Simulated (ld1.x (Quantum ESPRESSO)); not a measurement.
# Pseudopotential generation for Dy: ultrasoft, PBEsol

Task: generate the file, and judge it by its errors in other configurations, its logarithmic derivatives, its ghosts and its cutoff.

The numbers are computed with ld1.x (Quantum ESPRESSO) 7.5 (PBEsol, scalar-relativistic, spin-unpolarised reference atom).

15 further runs of the same task are left out: 6 that didn't finish, 9 set aside as unsound or not needed.

### Step 1. The atom and the settings

The settings as typed:

* element: dysprosium (Dy, Z = 66)
* type: ultrasoft
* frozen core: [Xe]
* valence charge: 12
* reference configuration: 4f10 5d0 6s0 6p0 (charge +2)
* partial waves: 6s (bound, empty): rcut 2.45, rcutus 3.05 bohr; 6s channel at 1.25 Ry: rcut 2.45, rcutus 3.05 bohr; 6p (bound, empty): rcut 2.45, rcutus 3.00 bohr; 6p channel at -0.4 Ry: rcut 2.45, rcutus 3.00 bohr; 5d (bound, empty): rcut 2.85, rcutus 3.10 bohr; 5d channel at 0.45 Ry: rcut 2.85, rcutus 3.10 bohr; 4f (bound): rcut 1.05, rcutus 1.25 bohr; 4f channel at 0.05 Ry: rcut 1.05, rcutus 1.25 bohr
* local potential: all-electron potential smoothed inside 2.40 bohr (lloc = -2)
* core correction: not asked for
* augmentation charge: PSQ, radius 0.75 bohr

### Step 2. Generating the potential

Dy.in

```
 &input
   title='Dy', zed=66., rel=1, dft='PBESOL', iswitch=3,
   config='[Xe] 4f10 5d0 6s0 6p0',
   nld=4, rlderiv=3.35, eminld=-3.0, emaxld=5.0, deld=0.02
 /
 &inputp
   pseudotype=3, tm=.true., lloc=-2, rcloc=2.40,
   nlcc=.false.,
   which_augfun='PSQ', rmatch_augfun=0.75,
   file_pseudopw='Dy.UPF', file_wfcaegen='ae.wfc', file_wfcncgen='nc.wfc', file_beta='beta', file_chi='chi', file_wfcusgen='us.wfc'
 /
8
6S  1  0   0.00   0.00  2.45  3.05  0.0
6S  1  0   0.00   1.25  2.45  3.05  0.0
6P  2  1   0.00   0.00  2.45  3.00  0.0
6P  2  1   0.00  -0.40  2.45  3.00  0.0
5D  3  2   0.00   0.00  2.85  3.10  0.0
5D  3  2   0.00   0.45  2.85  3.10  0.0
4F  4  3  10.00   0.00  1.05  1.25  0.0
4F  4  3   0.00   0.05  1.05  1.25  0.0
 &test
   configts(1)='4f10 5d0 6s0 6p0'
 /
```

On the command line:

```
$ ld1.x < Dy.in > Dy.out
```

What the program wrote to Dy.out (without the banner and most projector matrices):

```text
     Program LD1 v.7.5
     --------------------------- All-electron run ----------------------------

     Dy
     scalar relativistic calculation

     atomic number is 66.00
     dft =PBESOL   lsd =0 sic =0 latt =0  beta=0.20 tr2=1.0E-14
     Exchange-correlation= PBESOL
                           (   1   4  10   8   0   0   0)
     mesh =1265 r(mesh) = 100.51885 a.u. xmin = -7.00 dx = 0.01250
     1 Ry =  13.60569312 eV, c = 137.03599908

     n l     nl                  e(Ry)          e(Ha)          e(eV)
     1 0     1S 1( 2.00)     -3943.5751     -1971.7875    -53655.0724
     2 0     2S 1( 2.00)      -657.5723      -328.7861     -8946.7265
     2 1     2P 1( 6.00)      -583.6126      -291.8063     -7940.4538
     3 0     3S 1( 2.00)      -147.1426       -73.5713     -2001.9769
     3 1     3P 1( 6.00)      -124.4426       -62.2213     -1693.1282
     4 0     4S 1( 2.00)       -29.9032       -14.9516      -406.8542
     4 1     4P 1( 6.00)       -22.4313       -11.2156      -305.1931
     3 2     3D 1(10.00)       -95.2510       -47.6255     -1295.9552
     5 0     5S 1( 2.00)        -4.6359        -2.3180       -63.0751
     5 1     5P 1( 6.00)        -2.8972        -1.4486       -39.4181
     4 2     4D 1(10.00)       -12.2611        -6.1306      -166.8213
     4 3     4F 1(10.00)        -1.2571        -0.6286       -17.1037
     5 2     5D 1( 0.00)        -0.9915        -0.4958       -13.4907
     6 0     6S 1( 0.00)        -1.0534        -0.5267       -14.3325
     6 1     6P 1( 0.00)        -0.7334        -0.3667        -9.9782

     final scf error:  7.9E-15 reached in  28 iterations

     Etot =  -24305.178124 Ry,  -12152.589062 Ha, -330688.794851 eV

     Ekin =   26222.694147 Ry,   13111.347074 Ha,  356777.929423 eV
     Encl =  -59425.715494 Ry,  -29712.857747 Ha, -808528.048628 eV
     Eh   =    9415.217225 Ry,    4707.608613 Ha,  128100.556255 eV
     Exc  =    -517.374002 Ry,    -258.687001 Ha,   -7039.231900 eV

     normalization and overlap integrals

     s(1S/1S) =  1.000000  <r> =   0.0211  <r2> =    0.0006  r(max) =   0.0134
     s(2S/2S) =  1.000000  <r> =   0.0898  <r2> =    0.0095  r(max) =   0.0760
     s(2P/2P) =  1.000000  <r> =   0.0795  <r2> =    0.0077  r(max) =   0.0614
     s(3S/3S) =  1.000000  <r> =   0.2346  <r2> =    0.0629  r(max) =   0.2145
     s(3P/3P) =  1.000000  <r> =   0.2335  <r2> =    0.0632  r(max) =   0.2118
     s(4S/4S) =  1.000000  <r> =   0.5301  <r2> =    0.3172  r(max) =   0.4955
     s(4P/4P) =  1.000000  <r> =   0.5618  <r2> =    0.3592  r(max) =   0.5145
     s(3D/3D) =  1.000000  <r> =   0.2121  <r2> =    0.0528  r(max) =   0.1734
     s(5S/5S) =  1.000000  <r> =   1.2996  <r2> =    1.9016  r(max) =   1.1593
     s(5P/5P) =  1.000000  <r> =   1.5335  <r2> =    2.6723  r(max) =   1.3302
     s(4D/4D) =  1.000000  <r> =   0.6101  <r2> =    0.4323  r(max) =   0.5341
     s(4F/4F) =  1.000000  <r> =   0.8663  <r2> =    1.0196  r(max) =   0.5408
     s(5D/5D) =  1.000000  <r> =   2.4531  <r2> =    7.0693  r(max) =   1.9114
     s(6S/6S) =  1.000000  <r> =   3.3873  <r2> =   12.8351  r(max) =   3.0354
     s(6P/6P) =  1.000000  <r> =   4.1998  <r2> =   19.7626  r(max) =   3.7541

     ------------------------ End of All-electron run ------------------------

     --------------------- Generating US pseudopotential ---------------------

      Generating local potential from pseudized AE potential:
      Matching radius rcloc =   2.4000
      Enforcing V''(0)=0 (lloc=-2)

      Local pseudo, rcloc= 2.424 Estimated cut-off energy=     5.33 Ry
      Wfc-us  6S rcutus= 3.035  Estimated cut-off energy=     4.82 Ry
      Wfc-us  6S rcutus= 3.035  Estimated cut-off energy=     9.04 Ry
      Wfc-us  6P rcutus= 3.035  Estimated cut-off energy=     7.52 Ry
      Wfc-us  6P rcutus= 3.035  Estimated cut-off energy=     7.88 Ry
      Wfc-us  5D rcutus= 3.112  Estimated cut-off energy=    12.05 Ry
      Wfc-us  5D rcutus= 3.112  Estimated cut-off energy=    22.18 Ry
      Wfc-us  4F rcutus= 1.265  Estimated cut-off energy=    98.93 Ry
      Wfc-us  4F rcutus= 1.265  Estimated cut-off energy=   128.58 Ry

     Q pseudized with Bessel functions
     Expected ecutrho=     995.2669 due to l1=  1   l2=  2

     ------------------- End of pseudopotential generation -------------------

     [... the all-electron block is printed once more ...]


     Computing logarithmic derivative in   3.33381

       Warning: n=2, l=1 expected 0 nodes, found 1
       Setting wfc to zero for this iteration
       (This warning will only be printed once per wavefunction)

       Zero norm: self consistency problem; state:  4 (l=  1, j=0.0)
     Computing logarithmic derivative in   3.33381
     Computing the partial wave expansion
     R is outside the sphere for l=    0 j= 0.00
     R is outside the sphere for l=    0 j= 0.00
     R is outside the sphere for l=    1 j= 0.00
     R is outside the sphere for l=    1 j= 0.00
     R is outside the sphere for l=    2 j= 0.00
     R is outside the sphere for l=    2 j= 0.00
     R is outside the sphere for l=    3 j= 0.00
     R is outside the sphere for l=    3 j= 0.00

     ---------------------- Testing the pseudopotential ----------------------

     Dy
     scalar relativistic calculation

     atomic number is 66.00   valence charge is 12.00
     dft =PBESOL   lsd =0 sic =0 latt =0  beta=0.20 tr2=1.0E-14
     mesh =1265 r(mesh) = 100.51885 xmin = -7.00 dx = 0.01250

     n l     nl             e AE (Ry)        e PS (Ry)    De AE-PS (Ry)
     4 3     4F   1(10.00)       -1.25710       -1.25710        0.00000
     3 2     5D   1( 0.00)       -0.99155       -0.99155        0.00000
     1 0     6S   1( 0.00)       -1.05342       -1.05342        0.00000
     2 1     6P   1( 0.00)       -0.73338       -0.73338        0.00000

     eps = 8.3E-15  iter =  4

     Etot =  -24305.178124 Ry,  -12152.589062 Ha, -330688.794851 eV
     Etotps =  -116.346069 Ry,     -58.173034 Ha,   -1582.968905 eV

     Ekin =      72.997128 Ry,      36.498564 Ha,     993.176524 eV
     Encl =    -240.231479 Ry,    -120.115740 Ha,   -3268.515787 eV
     Ehrt =     109.206326 Ry,      54.603163 Ha,    1485.827754 eV
     Ecxc =     -17.620245 Ry,      -8.810122 Ha,    -239.735640 eV
     Epseu=     -40.697798 Ry,     -20.348899 Ha,    -553.721756 eV

     ---------------------- End of pseudopotential test ----------------------
```

It took 1.3 s on 1 thread of Neoverse-V1, shared host. (Generation and the later configuration tests together.)

All-electron and pseudo partial waves u(r) = r·R(r), from the program's wave files:

| r (bohr) | 6s AE | 6s PS |
| --- | --- | --- |
| 0.155 | -0.1271 | 0.0196 |
| 0.310 | 0.0976 | 0.0403 |
| 0.465 | 0.1812 | 0.0630 |
| 0.620 | -0.0110 | 0.0887 |
| 0.775 | -0.2116 | 0.1179 |
| 0.930 | -0.3131 | 0.1510 |
| 1.085 | -0.3135 | 0.1882 |
| 1.240 | -0.2423 | 0.2292 |
| 1.395 | -0.1304 | 0.2734 |
| 1.550 | -0.0016 | 0.3201 |
| 1.705 | 0.1279 | 0.3680 |
| 1.860 | 0.2480 | 0.4161 |
| 2.015 | 0.3532 | 0.4627 |
| 2.170 | 0.4410 | 0.5065 |
| 2.325 | 0.5108 | 0.5459 |
| 2.480 | 0.5636 | 0.5796 |
| 2.635 | 0.6006 | 0.6063 |
| 2.790 | 0.6238 | 0.6251 |
| 2.945 | 0.6351 | 0.6352 |
| 3.100 | 0.6363 | 0.6363 |
| 3.255 | 0.6291 | 0.6291 |
| 3.410 | 0.6149 | 0.6149 |
| 3.565 | 0.5952 | 0.5952 |
| 3.720 | 0.5712 | 0.5712 |
| 3.875 | 0.5440 | 0.5440 |
| 4.030 | 0.5147 | 0.5147 |

### Step 3. Testing the new file in other configurations

Dy.test.in

```
 &input
   title='Dy', zed=66., rel=1, dft='PBESOL', iswitch=2,
   config='[Xe] 4f10 5d0 6s0 6p0'
 /
 &test
   file_pseudo='Dy.UPF', nconf=8,
   configts(1)='4f10 5d0 6s0 6p0',
   configts(2)='4f10 5d0 6s2 6p0',
   configts(3)='4f10 5d0 6s1 6p0',
   configts(4)='4f9 5d0 6s0 6p0',
   configts(5)='4f10 5d0 6s1 6p1',
   configts(6)='4f10 5d1 6s0 6p0',
   configts(7)='4f10 5d0.5 6s1.5 6p0',
   configts(8)='4f10 5d1 6s1 6p0'
 /
```

On the command line:

```
$ ld1.x < Dy.test.in > Dy.test.out
```

Dy.test.out, the pseudopotential blocks, each with the warnings that came before it:

```text
     Warning: n=2, l=1 expected 0 nodes, found 1
     ---------------------- Testing the pseudopotential ----------------------

     Dy
     scalar relativistic calculation

     atomic number is 66.00   valence charge is 12.00
     dft =PBESOL   lsd =0 sic =0 latt =0  beta=0.20 tr2=1.0E-14
     mesh =1265 r(mesh) = 100.51885 xmin = -7.00 dx = 0.01250

     n l     nl             e AE (Ry)        e PS (Ry)    De AE-PS (Ry)
     4 3     4F   1(10.00)       -1.25710       -1.25710        0.00000
     3 2     5D   1( 0.00)       -0.99155       -0.99155        0.00000
     1 0     6S   1( 0.00)       -1.05342       -1.05342        0.00000
     2 1     6P   1( 0.00)       -0.73338       -0.73338        0.00000

     eps = 8.4E-15  iter =  4

     Etot =  -24305.178124 Ry,  -12152.589062 Ha, -330688.794851 eV
     Etotps =  -116.346069 Ry,     -58.173034 Ha,   -1582.968905 eV

     Ekin =      72.997128 Ry,      36.498564 Ha,     993.176524 eV
     Encl =    -240.231479 Ry,    -120.115740 Ha,   -3268.515787 eV
     Ehrt =     109.206326 Ry,      54.603163 Ha,    1485.827754 eV
     Ecxc =     -17.620245 Ry,      -8.810122 Ha,    -239.735640 eV
     Epseu=     -40.697798 Ry,     -20.348899 Ha,    -553.721756 eV

     ---------------------- End of pseudopotential test ----------------------
```

7 tests gave no usable energy difference (4f10 5d0 6s2 6p0; 4f10 5d0 6s1 6p0; 4f9 5d0 6s0 6p0; 4f10 5d0 6s1 6p1; others); the test run stopped with "negative rho".

### Step 4. Does it scatter like the atom?

Taken from the files of the generation run. The phase is arctan(r·u′/u) with u = r·R, unwrapped, with energies in Ry. A pole is an energy at which the radial function vanishes at the test radius. The pseudo phase is shifted by a multiple of π to meet the all-electron one at the reference energy. Levels narrower than the energy grid can be missing from the poles. The last column is the largest difference on the grid between −1 and +1 Ry.

```tsv
channel	radius (bohr)	reference (Ry)	poles AE	poles PS	window around the reference with phases within 0.05 rad (Ry)	largest difference near zero (rad)
s	3.33	-1.05	0.34	0.34, 1.85	below 1.8	0.001
p	3.33	-0.73	-2.85, 1.41	-2.21, 1.47	-2.1 to 3.0	0.003
d	3.33	-0.99	-0.61, 3.36	-0.61, 3.03	below 3.7	0.005
f	3.33	-1.26	-1.24, 1.74	-1.24, 1.75	below 3.2	0.001
```

Phases (rad) along the scan:

| E (Ry) | d AE | d PS | s AE | s PS |
| --- | --- | --- | --- | --- |
| -3.00 | 1.359 | 1.357 | 1.327 | 1.324 |
| -2.52 | 1.325 | 1.323 | 1.274 | 1.272 |
| -2.04 | 1.264 | 1.262 | 1.175 | 1.173 |
| -1.56 | 1.101 | 1.099 | 0.901 | 0.899 |
| -1.08 | -0.508 | -0.508 | -0.337 | -0.337 |
| -0.60 | -1.575 | -1.576 | -1.263 | -1.264 |
| -0.12 | -1.753 | -1.753 | -1.478 | -1.479 |
| 0.36 | -1.929 | -1.929 | -1.574 | -1.574 |
| 0.84 | -2.408 | -2.413 | -1.640 | -1.640 |
| 1.32 | -3.892 | -3.930 | -1.702 | -1.702 |
| 1.80 | -4.420 | -4.446 | -1.785 | -1.786 |
| 2.28 | -4.575 | -4.599 | -1.942 | -5.094 |
| 2.76 | -4.651 | -4.678 | -2.475 | -5.738 |
| 3.24 | -4.701 | -4.736 | -3.943 | -7.248 |
| 3.72 | -4.742 | -4.792 | -4.402 | -7.612 |
| 4.20 | -4.782 | -4.864 | -4.541 | -7.732 |
| 4.68 | -4.829 | -4.994 | -4.609 | -7.795 |

### Step 5. Cutoff and ghost test in a Bessel basis

A separate test, outside the generator: the pseudo-atom's Hamiltonian at the reference potential is diagonalised in spherical Bessel functions j_l(qr) that vanish at 20 bohr, with q² up to the cutoff.

All-electron valence levels (Ry): 6s -1.0534, 6p -0.7334, 5d -0.9916, 4f -1.2571. The lowest levels of each channel (Ry) by cutoff; the last column sums, over occupied levels, occupation times the distance from the level at 400 Ry. A positive value at high cutoff is not a bound level.

| cutoff (Ry) | s #1 | p #1 | p #2 | d #1 | f #1 | Σ f·Δε (mRy) |
| --- | --- | --- | --- | --- | --- | --- |
| 8 | -1.0534 | -2.1690 | -0.7333 | -0.9886 | -0.2882 | 9689.8 |
| 18 | -1.0534 | -2.2220 | -0.7334 | -0.9915 | -0.2924 | 9647.6 |
| 30 | -1.0534 | -2.2229 | -0.7334 | -0.9916 | -0.3103 | 9468.7 |
| 50 | -1.0534 | -2.2230 | -0.7334 | -0.9916 | -0.9831 | 2740.3 |
| 70 | -1.0534 | -2.2230 | -0.7334 | -0.9916 | -1.2345 | 226.7 |
| 110 | -1.0534 | -2.2230 | -0.7334 | -0.9916 | -1.2559 | 12.6 |
| 120 | -1.0534 | -2.2230 | -0.7334 | -0.9916 | -1.2565 | 6.8 |
| 160 | -1.0534 | -2.2230 | -0.7334 | -0.9916 | -1.2570 | 1.7 |
| 200 | -1.0534 | -2.2230 | -0.7334 | -0.9916 | -1.2571 | 0.4 |
| 260 | -1.0534 | -2.2230 | -0.7334 | -0.9916 | -1.2571 | 0.1 |
| 400 | -1.0534 | -2.2230 | -0.7334 | -0.9916 | -1.2571 | 0.0 |

The sum stays within 10 mRy from 120 Ry and within 1 mRy from 200 Ry. The sum leaves out empty levels, which can need more. Ghost test: ghost state, bound below the all-electron valence or empty levels of the same l: p at -30.2 eV.

### Step 6. What came out

```
                                                quantity                        value
               cutoffs for 10 and 1 mRy, occupied levels            120 Ry and 200 Ry
                                            bound ghosts               p at -30.25 eV
                                     configuration tests  no usable energy difference
largest phase difference near zero energy, channels read                    0.005 rad
         lowest eigenvalue of the overlap (Bessel basis)                    0.222 (d)
               density cutoff estimated by the generator                       995 Ry
```

In words: It has a bound ghost (p), a state that the atom doesn't have, and that rules the file out. The test run broke off, so later configurations gave nothing; no test gave an energy difference. The potential is hard: the looser tolerance needs 120 Ry. The pseudo curves have a pole with no partner nearby in the atom's: s at 1.85 Ry. At positive energy that is a spurious or a displaced resonance. These are tests on the free atom; a crystal test is still owed.
